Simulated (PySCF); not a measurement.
# C₄H₇FN₂Si: runs on many settings, part 2 of 2

PySCF 2.14.0. Atoms count from 0. The steps go on from the part before.

**5. Ultraviolet spectrum: PBE0/aug-cc-pVDZ**

The job: settings as JSON, then the geometry in Å.

```
{"job": {"kind": "uv", "xc": "PBE0", "basis": "aug-cc-pVDZ", "nstates": 1, "ntriplets": 2, "tda": false, "grid": 4}, "charge": 0, "multiplicity": 1}
C     -2.268564     0.376146     0.575970
Si    -1.162418    -0.584726    -0.621155
N      0.515525    -0.199002    -0.223375
C      1.496892     0.398962    -0.983837
C      2.616168     0.463830    -0.218523
N      2.372675    -0.081106     1.014755
C      1.138155    -0.448573     0.952131
F      0.461296    -1.035754     1.930531
H     -3.317565     0.175506     0.380724
H     -2.114913     1.449819     0.489097
H     -2.065112     0.097282     1.607391
H     -1.281781    -0.144731    -2.010608
H     -1.278920    -2.035525    -0.477850
H      1.300762     0.716497    -1.986048
H      3.583387     0.859363    -0.451115
```

Level: TDDFT PBE0/aug-cc-pVDZ, vertical, gas phase, core orbitals frozen in the response.

The program printed:

```text
coarse grid: 13520 points
cycle   1  E = -654.9063800127  dE =  1.438e+00  |g| = 6.230e-01  |ddm| = 1.123e+01
cycle   2  E = -654.8004777832  dE =  1.059e-01  |g| = 9.468e-01  |ddm| = 3.045e+00
cycle   3  E = -654.9890549270  dE = -1.886e-01  |g| = 1.514e-01  |ddm| = 1.793e+00
cycle   4  E = -654.9935978071  dE = -4.543e-03  |g| = 5.581e-02  |ddm| = 3.049e-01
cycle   5  E = -654.9942337003  dE = -6.359e-04  |g| = 1.673e-02  |ddm| = 1.091e-01
cycle   6  E = -654.9943003085  dE = -6.661e-05  |g| = 4.359e-03  |ddm| = 3.944e-02
cycle   7  E = -654.9943046772  dE = -4.369e-06  |g| = 1.212e-03  |ddm| = 1.070e-02
final grid: 337896 points
cycle   8  E = -655.0112831167  dE = -3.954e-05  |g| = 7.433e-03  |ddm| = 1.728e-01
cycle   9  E = -655.0112748342  dE =  8.283e-06  |g| = 9.843e-03  |ddm| = 3.760e-02
cycle  10  E = -655.0112965512  dE = -2.172e-05  |g| = 1.125e-03  |ddm| = 1.890e-02
cycle  11  E = -655.0112967842  dE = -2.330e-07  |g| = 2.746e-04  |ddm| = 2.349e-03
cycle  12  E = -655.0112967980  dE = -1.375e-08  |g| = 1.057e-04  |ddm| = 5.827e-04
cycle  13  E = -655.0112968000  dE = -2.031e-09  |g| = 4.940e-05  |ddm| = 2.472e-04
cycle  14  E = -655.0112968006  dE = -5.623e-10  |g| = 1.044e-05  |ddm| = 1.017e-04
converged SCF energy = -655.0112968006

Static polarisability (au): isotropic 85.015, principal 67.500 84.853 102.693

Singlet excitations
state   eV       nm        f      main configurations
  1   5.5472    223.5   0.00810   H->L+1 0.70, H->L 0.27

Triplet excitations (Tamm-Dancoff, eV): 4.4495 5.4058
```

Wall time 64 s (1 thread of Intel Xeon Platinum 8488C, shared host); peak memory 1 GiB.

The orbitals next to the gap, with their largest atomic shares:

```tsv
orbital	eV	atoms
HOMO−3	-9.98	C0 40 %, Si1 23 %, H11 8 %
HOMO−2	-8.31	N5 31 %, N2 27 %, C4 11 %
HOMO−1	-8.24	N5 68 %, C4 10 %, C6 9 %
HOMO	-6.62	C3 30 %, C4 25 %, C6 17 %
LUMO	-0.26	H8 20 %, Si1 19 %, H9 16 %
LUMO+1	-0.03	Si1 33 %, H13 20 %, H11 12 %
LUMO+2	0.22	Si1 58 %, H11 9 %, H12 8 %
```

With each of the 1 states as a Gaussian band of 0.4 eV half-width at 1/e, the curve within the window shown has maxima at 223 nm (ε 330) L/(mol cm). Beyond the last state computed it falls off for lack of states. The curve at chosen wavelengths:

(nm, ε (L/mol/cm)): (212, 187), (214, 225), (215, 243), (217, 276), (218, 291), (220, 313), (221, 320), (223, 328), (224, 328), (226, 320), (227, 313), (229, 293), (230, 281), (232, 253), (233, 238), (235, 206), (236, 191), (238, 160), (239, 146), (241, 119), (242, 106), (244, 84), (245, 74), (247, 57), (248, 50), (250, 38)

Leading natural transition orbitals of singlet state 1: the hole lies on C3 31 %; C4, C6 about 22 % each; N2, N5 about 6 % each; the particle on H13 19 %; H11 15 %; H9, H12 about 11 % each.

Further results of this job:

```tsv
property	computed
dipole moment (D)	4.14
polarisability (Å³)	12.60
HOMO–LUMO gap (eV)	6.36
−ε(HOMO) (eV)	6.62
```

**6. Shielding tensors: PBE0/3-21G in chloroform**

The job, as its differences from that of step 5:

```diff
@@ -1,2 +1,2 @@
-{"job": {"kind": "uv", "xc": "PBE0", "basis": "aug-cc-pVDZ", "nstates": 1, "ntriplets": 2, "tda": false, "grid": 4}, "charge": 0, "multiplicity": 1}
+{"job": {"kind": "nmr", "xc": "PBE0", "basis": "3-21G", "solvent": "chloroform", "pop": true}, "charge": 0, "multiplicity": 1}
 C     -2.268564     0.376146     0.575970
```

With the program's defaults for keys left out, this is: GIAO PBE0/3-21G NMR shielding, non-relativistic, IEF-PCM chloroform.

The program printed:

```text
coarse grid: 13520 points
cycle   1  E = -651.3022334246  dE =  1.140e+00  |g| = 5.936e-01  |ddm| = 3.991e+00
cycle   2  E = -651.2274551092  dE =  7.478e-02  |g| = 8.637e-01  |ddm| = 1.330e+00
cycle   3  E = -651.3839284461  dE = -1.565e-01  |g| = 9.624e-02  |ddm| = 7.876e-01
cycle   4  E = -651.3854828107  dE = -1.554e-03  |g| = 4.623e-02  |ddm| = 1.253e-01
cycle   5  E = -651.3859309074  dE = -4.481e-04  |g| = 9.924e-03  |ddm| = 5.192e-02
cycle   6  E = -651.3859557797  dE = -2.487e-05  |g| = 1.803e-03  |ddm| = 1.125e-02
cycle   7  E = -651.3859565424  dE = -7.627e-07  |g| = 6.608e-04  |ddm| = 2.462e-03
final grid: 127952 points
cycle   8  E = -651.4303270585  dE = -2.910e-05  |g| = 6.440e-03  |ddm| = 1.608e-02
cycle   9  E = -651.4303240568  dE =  3.002e-06  |g| = 7.916e-03  |ddm| = 1.326e-02
cycle  10  E = -651.4303364400  dE = -1.238e-05  |g| = 8.422e-04  |ddm| = 7.340e-03
cycle  11  E = -651.4303365690  dE = -1.290e-07  |g| = 1.760e-04  |ddm| = 7.946e-04
cycle  12  E = -651.4303365751  dE = -6.153e-09  |g| = 6.031e-05  |ddm| = 2.176e-04
cycle  13  E = -651.4303365759  dE = -7.669e-10  |g| = 2.299e-05  |ddm| = 7.425e-05
converged SCF energy = -651.4303365759

GIAO shielding tensors (ppm)
atom      isotropic    diamagn.    paramagn.     s11        s22        s33       span
  0 C      212.464     254.827     -42.364    203.925    213.263    220.203     16.278
  1 Si     485.075     876.589    -391.514    449.413    494.056    511.757     62.344
  2 N      151.070     326.082    -175.012     89.885    140.933    222.391    132.506
  3 C      101.440     250.935    -149.495     37.651    113.232    153.438    115.787
  4 C       98.397     260.951    -162.554     37.642     96.931    160.619    122.977
  5 N       60.081     345.072    -284.991   -116.597     43.805    253.035    369.632
  6 C       69.761     245.316    -175.555     14.197     86.514    108.571     94.374
  7 F      329.292     471.513    -142.221    221.099    375.468    391.308    170.209
  8 H       32.953      29.792       3.161     28.019     28.909     41.931     13.911
  9 H       32.594      30.772       1.822     27.740     30.324     39.719     11.979
 10 H       32.194      30.870       1.325     26.238     31.518     38.827     12.588
 11 H       27.878      30.108      -2.230     22.896     27.297     33.441     10.545
 12 H       27.905      29.798      -1.893     23.711     26.461     33.543      9.832
 13 H       26.440      29.498      -3.058     22.872     26.771     29.677      6.805
 14 H       26.271      30.834      -4.562     23.558     25.276     29.980      6.423
```

Wall time 8.8 s (1 thread of Intel Xeon Platinum 8488C, shared host).

This run: σ C6 69.8, C4 98.4, C3 101.4, C0 212.5, H14 26.27, H13 26.44 ppm.

**7. Side by side: NMR shifts**

Isotropic shieldings (ppm) of some atoms, chosen among heavy atoms and hydrogens apart, means over like atoms, with basis size and wall time:

```tsv
run	C6	C4	H14	H8	Si1	N5	N2	functions	time
B97-2/pcSseg-1	26.3	56.9	24.91	31.24	383.9	5.5	108.7	178	20 s
LC-wPBE/pcSseg-1	23.1	54.3	24.77	31.20	380.5	5.0	113.1	178	30 s
PBE0/3-21G in chloroform	69.8	98.4	26.27	32.58	485.1	60.1	151.1	90	8.8 s
```

**8. Outcome**

What follows sums up all 2 parts.

| quantity | value |
| --- | --- |
| ¹³C shifts against TMS (B97-2/pcSseg-1) | 159.9, 129.3, 117.8, -2.8 ppm |
| ¹H shifts against TMS (B97-2/pcSseg-1, means over atoms taken as alike) | 6.91, 6.36, 5.03, 0.59 ppm |
| ²⁹Si shifts against TMS (B97-2/pcSseg-1) | -29.4 ppm |
| ¹⁵N shifts against NH3 (B97-2/pcSseg-1) | 259.6, 156.3 ppm |
| ¹⁹F shifts against CFCl3 (B97-2/pcSseg-1) | -119.7 ppm |
| potential on the surface of density 0.002 e/bohr³, 1st and 99th percentile | -2.01 V and 1.73 V |
| largest coupling of the table (OPBE/IGLO-II) | ¹J(C,F) C6–F7, -368.0 Hz |
| lowest singlet (PBE0/aug-cc-pVDZ) | 5.55 eV (224 nm), f = 0.008 |
| lowest triplet | 4.45 eV |
| range of the shielding of Si1 | 380.5 to 485.1 ppm |

What this shows: Single values in the summary come from the first sound run of each kind (B97-2/pcSseg-1; OPBE/IGLO-II; PBE0/aug-cc-pVDZ), which need not be the best level. At B97-2/pcSseg-1: Shielding is most anisotropic at N5 (span 417 ppm, paramagnetic term -330 ppm). NICS(1)zz of -26 ppm above the planar ring from N2 marks a diatropic (aromatic) ring current. Of the pairs tabulated at OPBE/IGLO-II, C6–F7 couples most strongly (-368.0 Hz; Fermi contact -360.1 Hz). Couplings across rotatable bonds belong to this one conformer; where others are populated, the observed values are averages. The lowest singlet, at 5.55 eV, is HOMO→LUMO+1 0.70, HOMO→LUMO 0.27 and is weak. The lowest triplet lies 1.10 eV below the lowest singlet (triplets in Tamm-Dancoff, singlets in full TDDFT). Across the 3 runs the shielding of Si1 moves most, between 380.5 (LC-wPBE/pcSseg-1) and 485.1 ppm (PBE0/3-21G in chloroform).
